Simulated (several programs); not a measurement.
# PtOS (Janus 1T monolayer) from semi-empirical methods to plane-wave DFT

PtOS as a Janus 1T monolayer, relaxed with r2SCAN in the unnamed code, was computed with several methods. The sheet's in-plane cell has a = 3.343 Å, b = 3.343 Å (γ = 120.0°), and its outermost atoms lie 2.17 Å apart along the normal. Pt is surrounded by 3 O at 2.16 Å and 3 S at 2.27 Å; O is surrounded by 3 Pt at 2.16 Å; S is surrounded by 3 Pt at 2.27 Å. Simulation only: spin-unpolarised, and no claim that this is the phase found in nature.

```xyz
3
Lattice="3.3429 0.0000 0.0000 -1.6714 2.8950 0.0000 0.0000 0.0000 29.1078" Properties=species:S:1:pos:R:3 pbc="T T F"
Pt    0.0000    0.0000    9.0788
O     0.0000    1.9300   10.0434
S     1.6714    0.9650    7.8777
```
The sheet repeats along a and b alone.

Gaps and times are for a single point on this cell. Times are rough, from shared hosts (Arm Neoverse V2), and each method has its own mesh and cell size. PM6 (MOPAC), PM7 (MOPAC), GFN1-xTB (tblite), GFN2-xTB (tblite) treat a cluster of cells at its zone centre, which samples few k points: where these miss a band edge, the gap comes out too large for that reason alone. Gaps from k meshes are read at a limited set of points (mesh, symmetry points, PBE's band edges), so each method's own least gap may be somewhat smaller. xTB and the PM methods were fitted mostly to molecules, and can miss a solid's gap by electronvolts. Minimal bases can be far off for gaps. Times of the plane-wave ladder aren't listed, since it ran on unlike processors and cards. GLLB-SC's gap includes the derivative discontinuity. d marks a direct gap, i an indirect one (no mark: not told apart), a dash a value that wasn't computed or didn't pass its checks.

```
                              method              kind  gap (eV)  atoms computed  processor time
                   GFN1-xTB (tblite)     tight binding      2.07         cluster               –
                   GFN2-xTB (tblite)     tight binding      1.51         cluster               –
                         PM7 (MOPAC)    semi-empirical      6.42         cluster               –
                         PM6 (MOPAC)    semi-empirical      4.22         cluster               –
light PBE (260 eV and a coarse mesh)  light plane-wave    1.26 i               3           3.7 s
                                 PBE         semilocal    1.30 i               3               –
              PBE/single zeta (GPAW)       small basis    1.31 i               3               –
                                 LDA         semilocal    1.22 i               3               –
                              r2SCAN         semilocal    1.52 i               3               –
                             PBE+SOC         semilocal    1.17 i               3               –
                      GLLB-SC (GPAW)   model potential      2.28               3               –
                                PBE0            hybrid    3.24 i               3               –
                           HSE06+SOC            hybrid    2.38 i               3               –
                               HSE06            hybrid    2.50 i               3               –
                             r2SCANh            hybrid    2.26 i               3               –
                        Hartree-Fock    exact exchange    9.88 i               3               –
```

Against HSE06 (2.50 eV) and with closed or daggered gaps left aside, the nearest gap at the points sampled is that of HSE06+SOC (-0.12 eV) and the farthest that of Hartree-Fock (+7.38 eV). HSE06 is only a yardstick of convenience, and nearness to it can be luck.

Only the rows marked +SOC include spin-orbit coupling.
